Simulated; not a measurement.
# TePb: from a guess to a relaxed structure, part 3 of 3

The task: take a trial cell of TePb to zero force and stress.

DFT PBE, scalar-relativistic, plane waves, PAW. Earlier steps stand in the parts before.

**5. Relaxation repeated from the relaxed cell**

Input file input.yaml:

```yaml
crystal:
  lattice:
    - [4.8339210944, 0.0, 0.0]
    - [0.0, 4.8339210944, 0.0]
    - [0.0, 0.0, 32.5627290052]
  atoms:
    - { symbol: Te, position: [0.0, 0.0, 0.3429616069] }
    - { symbol: Te, position: [0.0, 0.0, 0.2098176149] }
    - { symbol: Pb, position: [0.5, 0.0, 0.2763896109] }
    - { symbol: Pb, position: [0.0, 0.5, 0.2763896109] }
  periodic: [true, true, false]
basis:
  ecutwfc: 420
kpoints:
  mp_grid: { grid: [10, 10, 1] }
hamiltonian:
  xc: pbe
scf:
  occupations: { method: gaussian, width: 0.1 }
output:
  forces: true
  stress: true
  eigenvalues: true
  write_density: true
  write_potential: true
  elf: true
  volumetric_format: npy
relax:
  adjacent_minimum: "off"
  f_tol: 0.01
  max_steps: 80
  cell: { stress_2d_tol: 0.02 }
```

Command:

```bash
> dft run input.yaml --threads 1 --pin off --max-ram 2560MiB --backend cpu --events-out ev --progress --plain --runs-dir out
```

Standard output:

```text
Warning: RAYON_NUM_THREADS=1 ignored (pool sized by the plan → 1); use --threads N
Engine: dft, x86_64-unknown-linux-gnu
Pseudopotentials: kind: paw
Pseudopotential: Te, paw, valence charge 16, recommended cutoff 420 eV (normal), Te.paw
Pseudopotential: Pb, paw, valence charge 14, recommended cutoff 420 eV (normal), Pb.paw
Functional definition: PBE
  parameter kappa = 0.804
  parameter beta = 0.06672455060314922
  exchange = pbe_x(kappa = kappa, mu = beta*pi^2/3)
  correlation = pbe_c(beta = beta)
Crystal: 4 atoms, lattice volume = 760.887 Å³
Basis set: ecut = 420 eV, 14825 PW (Γ), exchange–correlation on 72×72×450 points (8 copies of the dense FFT grid, shifted against one another)
Bands: 36, of which v1, the nominal top of the filled ones, is band 30 counted from 1 (29 counted from 0)
Symmetry: 16 space group operations
Space group: P4/mmm (ITA 123), of the structure as read, at distance tolerance 9.1e-5 Å
k-points: 21 of 100
Non-local potential: Te, projectors of the file, l = 0: 2, l = 1: 2, l = 2: 2, l = 3: 2
Non-local potential: Pb, projectors of the file, l = 0: 2, l = 1: 2, l = 2: 2, l = 3: 2
PAW form: soft (Blöchl's): semilocal exchange-correlation on the pseudo side does not see the compensation charge
PAW one-centre angular grid: Te, 590 points (default); XC on 64 Gauss nodes
PAW one-centre angular grid: Pb, 590 points (default); XC on 64 Gauss nodes
Initial density: superposition of atomic densities (neutral atoms: chi_scale 0, normalization atom), corrected by the library's trained network
Initial wavefunctions: pseudopotential atomic-orbital guess
Functional: x = pbe(κ = 0.804, μ = 0.2195149727645171), c = pbe(β = 0.06672455060314922)
SCF iter   1: F=—  HF=-37772.330117 eV  |F-HF|=—  |Δ(HF+E_count)|=         —  Δρ=1.51e-3  dr2=5.82e-2  ethr=1.77e-3  ⟨swp⟩=14.0  Hψ=4879  notcnv=0  defer=5
preconditioner: auto → LDOS  [metal: Δε(μ)=0.016 eV  Ē_g=13.470 eV  σ=0.100 eV  W_gap=0.09  n_scr=70 (ndim 8)  ℏωp=8.5 eV  f_vac=0.764  D(μ)=6.33/eV (n_scr^D=12)  β→1.0]
SCF iter   2: F=—  HF=-37772.321398 eV  |F-HF|=—  |Δ(HF+E_count)|=   8.72e-3  Δρ=6.56e-4  dr2=9.00e-3  ethr=9.70e-5  ⟨swp⟩=3.1  Hψ=1618  notcnv=0  defer=23
SCF iter   3: F=—  HF=-37772.321158 eV  |F-HF|=—  |Δ(HF+E_count)|=   2.39e-4  Δρ=3.00e-4  dr2=9.45e-4  ethr=1.50e-5  ⟨swp⟩=3.5  Hψ=1452  notcnv=0  defer=23
SCF iter   4: F=—  HF=-37772.321088 eV  |F-HF|=—  |Δ(HF+E_count)|=   7.04e-5  Δρ=1.33e-4  dr2=2.32e-4  ethr=1.58e-6  ⟨swp⟩=2.8  Hψ=1495  notcnv=0  defer=23
SCF iter   5: F=—  HF=-37772.321049 eV  |F-HF|=—  |Δ(HF+E_count)|=   3.92e-5  Δρ=5.09e-5  dr2=2.26e-5  ethr=3.87e-7  ⟨swp⟩=2.9  Hψ=1493  notcnv=0  defer=23
SCF iter   6: F=—  HF=-37772.321025 eV  |F-HF|=—  |Δ(HF+E_count)|=   2.34e-5  Δρ=8.79e-6  dr2=4.80e-7  ethr=3.77e-8  ⟨swp⟩=3.0  Hψ=1566  notcnv=0  defer=24
iter 7 did not close the SCF: its close was put off until two iterations running show no level that it waits for move by more than its bar (scf_convergence_deferred on its scf_iter line)
SCF iter   7: F=-37772.321026 eV  HF=-37772.321026 eV  |F-HF|=1.71e-8  |Δ(HF+E_count)|=   5.46e-7  Δρ=2.57e-6  dr2=5.73e-8  ethr=1.67e-10  ⟨swp⟩=27.2  Hψ=8522  notcnv=0
iter 8 did not close the SCF: its close was put off until two iterations running show no level that it waits for move by more than its bar (scf_convergence_deferred on its scf_iter line)
SCF iter   8: F=-37772.321026 eV  HF=-37772.321026 eV  |F-HF|=1.38e-8  |Δ(HF+E_count)|=   2.50e-8  Δρ=4.85e-7  dr2=4.14e-9  ethr=9.54e-11  ⟨swp⟩=10.0  Hψ=6086  notcnv=0
SCF iter   9: F=-37772.321026 eV  HF=-37772.321026 eV  |F-HF|=1.54e-9  |Δ(HF+E_count)|=   1.40e-8  Δρ=1.22e-7  dr2=1.84e-10  ethr=6.90e-12  ⟨swp⟩=9.4  Hψ=5538  notcnv=0
SCF 1 converged in 9 iterations: F = -37772.321026 eV  dr2 = 1.84e-10
relax step   1: F+E_penalty+E_count = -37772.32102591 eV  Δ(F+E_penalty+E_count) = +0.000e0 eV  max|allowed force component| = 5.575e-5 eV/Å  Δτ_max = 0.0000 Å  P = -0.000 N/m  Ω = 760.887 Å³  fix = [c, alpha, beta]  reactions: c +0.000 N/m  (9 SCF iters, dr2 threshold 1.00e-7 eV, accepted)
Initial density: handed on by an earlier stage of this run
Initial wavefunctions: pseudopotential atomic-orbital guess (no wavefunctions were taken with the density)
iter 1 solved again at ethr=9.69e-7 eV; its pass at ethr=3.10e-3 eV (dr2=5.81e-4 eV) is discarded
SCF iter   1: F=—  HF=-37772.321041 eV  |F-HF|=—  |Δ(HF+E_count)|=         —  Δρ=6.79e-7  dr2=3.76e-9  ethr=9.69e-7  ⟨swp⟩=5.3  Hψ=7481  notcnv=0
eigensolver tolerance schedule: the retry pair's looser diagonalisation over-reported the residual by 154536.41 of it (diagonalisation noise at an unbounded share of the residual, at the tolerance the schedule requests for it); recorded, not acted on — ethr = c·dr2/N_el stays at c = 1.0e-1
preconditioner: auto → LDOS  [metal: Δε(μ)=0.007 eV  Ē_g=13.470 eV  σ=0.100 eV  W_gap=0.04  n_scr=70 (ndim 8)  ℏωp=8.5 eV  f_vac=0.763  D(μ)=6.33/eV (n_scr^D=12)  β→1.0]
SCF iter   2: F=—  HF=-37772.321026 eV  |F-HF|=—  |Δ(HF+E_count)|=   1.55e-5  Δρ=8.49e-7  dr2=5.08e-9  ethr=6.27e-12  ⟨swp⟩=7.5  Hψ=3754  notcnv=0
SCF iter   3: F=—  HF=-37772.321026 eV  |F-HF|=—  |Δ(HF+E_count)|=  3.64e-10  Δρ=3.28e-7  dr2=9.57e-10  ethr=6.27e-12  ⟨swp⟩=2.0  Hψ=1398  notcnv=0
SCF iter   4: F=—  HF=-37772.321026 eV  |F-HF|=—  |Δ(HF+E_count)|=  2.40e-10  Δρ=2.34e-7  dr2=4.06e-10  ethr=1.59e-12  ⟨swp⟩=2.0  Hψ=1010  notcnv=0
SCF iter   5: F=—  HF=-37772.321026 eV  |F-HF|=—  |Δ(HF+E_count)|=  1.16e-10  Δρ=5.99e-8  dr2=4.87e-11  ethr=1.00e-12  ⟨swp⟩=2.1  Hψ=1408  notcnv=0
SCF iter   6: F=—  HF=-37772.321026 eV  |F-HF|=—  |Δ(HF+E_count)|=  9.46e-11  Δρ=2.59e-8  dr2=6.66e-12  ethr=1.00e-12  ⟨swp⟩=1.1  Hψ=760  notcnv=0
SCF iter   7: F=-37772.321026 eV  HF=-37772.321026 eV  |F-HF|=7.28e-12  |Δ(HF+E_count)|=    0.00e0  Δρ=1.12e-8  dr2=7.25e-13  ethr=1.00e-12  ⟨swp⟩=15.0  Hψ=5316  notcnv=0
SCF 2 converged in 7 iterations: F = -37772.321026 eV  dr2 = 7.25e-13
relax step   2: F+E_penalty+E_count = -37772.32102591 eV  Δ(F+E_penalty+E_count) = -1.310e-10 eV  max|allowed force component| = 5.682e-5 eV/Å  Δτ_max = 0.0000 Å  P = -0.000 N/m  Ω = 760.887 Å³  fix = [c, alpha, beta]  reactions: c +0.000 N/m  stress off target by 1.69e-4 N/m on what of the cell is left free  SCF on the basis re-selected at this cell (its energy is not comparable with the rows above)  (7 SCF iters)
basis re-selected at this cell: Δ(F+E_penalty+E_count) = -1.310e-10 eV, ΔP = +0.000 N/m vs the last step (what re-selecting the basis moved, of the pressure what is left beyond the Pulay correction that the steps carried, after the strain that the cell walked since its last selection, with what the two solves' SCF thresholds leave and, on support functions, any second-order correction that the steps lacked; it is no measure of the basis error at this ecutwfc). This SCF's stress stands 1.69e-4 N/m from its target on what of the cell is left free (relax.cell.stress_2d_tol is 2.00e-2 N/m) and its largest allowed force component is 5.68e-5 eV/Å (relax.f_tol is 1.00e-2 eV/Å): within both
WARN: The output density's exchange-correlation potential varies sharply where the density is thin. Do not read a vacuum level from v_tot or v_xc, or from such a field of the output density. On a cell that repeats whose density bears no net charge and no dipole along the vacuum's axis use v_es (v_loc + v_h of the components); under efield.dipole_correction with no amplitude use v_es + v_field, which holds any external_charges[].barrier, or the levels of the report's work_function block, which leave it out; under a non-zero efield.amplitude the vacuum is tilted and has no level; on a cell that repeats and bears such a dipole with no correction it is tilted too, and efield.dipole_correction with no amplitude gives each side of its ramp a level where efield: is served; in a cell that repeats whose density bears a net charge (total_charge, or a fill off its count) it is curved and has none; of a slab under crystal.periodic whose density bears no net charge use v_es, which has a level on each side, short of where the two are joined; of another it falls or rises all the way out and has none; of a slab beside external_charges read slab_vacuum_level instead, which it has where they leave it neutral. The grid or the basis barely resolves most such structure, and the values can differ between equally converged runs; as a rule a tighter scf.convergence.dr2_threshold does not remove it. Where the density itself ripples (under the LDA too) a higher basis.ecutwfc lessens it. The files hold the spikes' plane waves up to the density's cutoff. Files: v_tot_of_output_density and the like, and their columns of v_z.tsv (output.write_potential); v_xc_of_output_density and the like, and their columns of v_comp_z.tsv (output.write_potential_components). Measured: with its Gaussian average of σ = 0.25 Å subtracted twice, the exchange-correlation potential is over 0.1 eV at 103 of the grid points where the equally averaged density (valence and model cores) is under 1e-3 e/Å³, and 0.358 eV at the most among them, at an averaged density of 9.4e-4 e/Å³. The input density's (outcome.potential() and, of a run that writes arrays, v_tot and v_xc) is over 0.1 eV, so measured, at 102 points of its own thin density, 0.358 eV at the most. See output.write_potential in the manual, Limitations
SCF converged after 7 iterations
Free energy (F): -37772.321026 eV
Harris-Foulkes:  -37772.321026 eV  (|F-HF|=7.28e-12)
Internal energy: -37772.289372 eV  (E = F + TS)
E sigma→0 (E₀):  -37772.305199 eV
Entropy (-TS):   -0.031654 eV (-7.914 meV/atom)
Fermi energy:    -5.542185 eV
--- Per-component energies (eV) ---
  E_band       = -1467.041504
  E_kinetic    = 934.676727
  E_local      = -92573.442128  (includes V_loc(G=0)·N_el)
  E_nonlocal   = 79.298069
  E_hartree    = 45994.890163
  E_xc         = -687.658004
  E_vxc        = -469.570001  (∫ρ·V_xc dr)
  E_paw        = -30134.878594  (= ΣΔE_a)
  E_vpaw       = -1427.784178  (= ΣTr[D̂ρ^β])
  E_aug_tail   = -0.000293  (compensation charges beyond the density's cutoff)
  E_ewald      = 38614.824688
  E_smearing   = -0.031654  (= −TS)
  E_closure    = 0.000000  (closes the sum)
  Σ components = -37772.321026   (vs F -37772.321026, Δ=0.00e0)
--- Forces (eV/Å), atoms counted from 1 ---
  atom   1  Te     0.00000000     0.00000000    -0.00005682
  atom   2  Te     0.00000000     0.00000000     0.00005682
  atom   3  Pb    -0.00000000    -0.00000000     0.00000000
  atom   4  Pb     0.00000000    -0.00000000     0.00000000
  max |Σ_I F_I| component: 7.65e-29 eV/Å
--- 2D stress c σ (N/m, compression-positive) ---
       -0.000169       0.000000       0.000000
        0.000000      -0.000169       0.000000
        0.000000       0.000000       0.000000
  P = ½ c Tr σ = -0.0002 N/m
--- Band table (eV; the first three rows and the last of 21) ---
  k-point 0: bands = ["-41.3385", "-41.3381", "-41.3381", "-41.3380", "-41.3380", "-41.3377", "-41.3362", "-41.3361", "-41.3340", "-41.3339", "-22.4217", "-22.3202", "-22.2042", "-22.1831", "-22.1831", "-22.0916", "-22.0707", "-22.0707", "-22.0065", "-21.9472", "-16.7365", "-15.4526", "-13.2240", "-11.4577", "-7.8357", "-7.8357", "-7.0125", "-5.9286", "-5.9286", "-5.9045", "-3.8769", "-3.8769", "-3.5679", "-3.3218", "-0.7507", "-0.5197"]
  k-point 1: bands = ["-41.3385", "-41.3381", "-41.3381", "-41.3380", "-41.3380", "-41.3377", "-41.3362", "-41.3361", "-41.3340", "-41.3339", "-22.4112", "-22.3136", "-22.1988", "-22.1815", "-22.1807", "-22.0962", "-22.0745", "-22.0730", "-22.0107", "-21.9600", "-16.6917", "-15.4331", "-13.2386", "-11.6484", "-7.7802", "-7.7204", "-7.0369", "-6.1688", "-5.9183", "-5.7716", "-3.9749", "-3.8853", "-3.4539", "-3.0429", "-1.0897", "-0.7808"]
  k-point 2: bands = ["-41.3385", "-41.3381", "-41.3381", "-41.3380", "-41.3380", "-41.3377", "-41.3361", "-41.3361", "-41.3340", "-41.3339", "-22.3802", "-22.2949", "-22.1832", "-22.1768", "-22.1741", "-22.1097", "-22.0850", "-22.0796", "-22.0231", "-21.9968", "-16.5634", "-15.3810", "-13.3047", "-12.0646", "-7.6245", "-7.4693", "-7.2162", "-6.4793", "-5.8910", "-5.5360", "-4.1109", "-3.9258", "-3.3353", "-2.3647", "-1.6727", "-1.3983"]
  k-point 20: bands = ["-41.3384", "-41.3382", "-41.3382", "-41.3380", "-41.3380", "-41.3376", "-41.3358", "-41.3358", "-41.3340", "-41.3340", "-22.3025", "-22.3025", "-22.2107", "-22.2097", "-22.1676", "-22.1676", "-22.0910", "-22.0360", "-22.0125", "-22.0125", "-15.5324", "-15.0314", "-13.4622", "-13.4622", "-8.8387", "-7.9600", "-7.8237", "-7.8237", "-5.8414", "-5.6344", "-5.6344", "-2.1909", "-1.3746", "-1.3746", "-1.3666", "0.5097"]
--- Relaxed structure (1 steps of the walk, 1 accepted, 1 SCFs on fresh bases) ---
  F+E_penalty+E_count = -37772.32102591 eV   max|allowed force component| = 5.682e-5 eV/Å   (the final SCF, on the basis selected at the relaxed cell)
  cell:  # Å, volume = 760.8866 Å³
    - [4.8339210944, 0.0, 0.0]
    - [0.0, 4.8339210944, 0.0]
    - [0.0, 0.0, 32.5627290052]
  atoms:
    - { symbol: Te, position: [0.0, 0.0, 0.3429616069] }
    - { symbol: Te, position: [0.0, 0.0, 0.2098176149] }
    - { symbol: Pb, position: [0.5, 0.0, 0.2763896109] }
    - { symbol: Pb, position: [0.0, 0.5, 0.2763896109] }
```

Wall time 4.7 min (1 thread of Intel Xeon at 2.50GHz (Skylake/Cascade Lake), shared host); peak memory 1 GiB.

Relaxation path:

```tsv
step	energy from step 1 (eV/cell)	largest force component (eV/Å)	area (Å²)
1	0.0000	0.0001	23.367
2	0.0000	0.0001	23.367
```

Step 1 is the start. The plane-wave basis is chosen anew at step 2, where the geometry repeats and the energy can jump.

```tsv
	before	after
a (Å)	4.834	4.834
b (Å)	4.834	4.834
γ (°)	90.0	90.0
area (Å²/atom)	5.84	5.84
thickness between outermost nuclei (Å)	4.34	4.34
shortest distance (Å)	3.247	3.247
layer group	p4/mmm (No. 61)	p4/mmm (No. 61)
```

Density in a lattice plane of the grid's cell (edges 4.83 and 32.56 Å, at 0.000 of the third edge), which holds Te and Pb.

Values in e/Å³, 12 rows by 6 columns:
```
 0.00  0.00  0.00  0.00  0.00  0.00
 0.00  0.00  0.00  0.00  0.00  0.00
 0.00  0.00  0.00  0.00  0.00  0.00
 0.00  0.00  0.00  0.00  0.00  0.00
 0.00  0.00  0.00  0.00  0.00  0.00
 0.00  0.00  0.00  0.00  0.00  0.00
 0.01  0.00  0.00  0.00  0.00  0.00
11.88  0.93  0.13  0.05  0.13  0.93
 0.27  0.20  0.38  1.22  0.38  0.20
 0.19  0.09  0.02  0.01  0.02  0.09
 0.00  0.00  0.00  0.00  0.00  0.00
 0.00  0.00  0.00  0.00  0.00  0.00
```
Columns run along the first of these edges and rows up along the second, over one cell in 6 and 12 even steps from the bottom left corner. Atoms in the plane (fractional): Te at (0.00, 0.34), Te at (0.00, 0.21), Pb at (0.50, 0.28).

ELF in the same plane.

Ten even steps from '0' (0.00) to '9' (0.65):
```
000000
000000
000000
000000
000000
000000
000000
000000
000000
000000
000000
982028
078087
855555
864646
078087
972027
000000
000000
000000
```
Columns run along the first of these edges and rows up along the second, over one cell in 6 and 20 even steps from the bottom left corner. Atoms in the plane (fractional): Te at (0.00, 0.34), Te at (0.00, 0.21), Pb at (0.50, 0.28).

Both are smooth fields of the valence electrons: close to the nuclei they are not physical.

The highest ELF values outside the cores: 0.79 beside Te, off the lines to its neighbours, 1.4 Å from Te.

**6. Summary of results**

The summary covers parts 1 to 3. Changes of volume or cell count from the first structure of part 1.

```
                              quantity                                value
symmetry at the end (tolerance 0.05 Å)          layer group p4/mmm (No. 61)
                          relaxed cell  a = 4.834 Å, b = 4.834 Å, γ = 90.0°
                                  area                         5.84 Å²/atom
    thickness between outermost nuclei                               4.34 Å
              energy over the elements                        +0.11 eV/atom
                       gap on the mesh                         none (metal)
```

What this shows: The layer group p4/mmm (No. 61) is kept, and the area per atom grows by 9.8 % from the first guess. The formation energy is positive, so the separate elements lie lower. No finished test with a distortion of lower symmetry is shown, so the end may be a saddle point. Spin-orbit coupling is left out for Pb, Te.
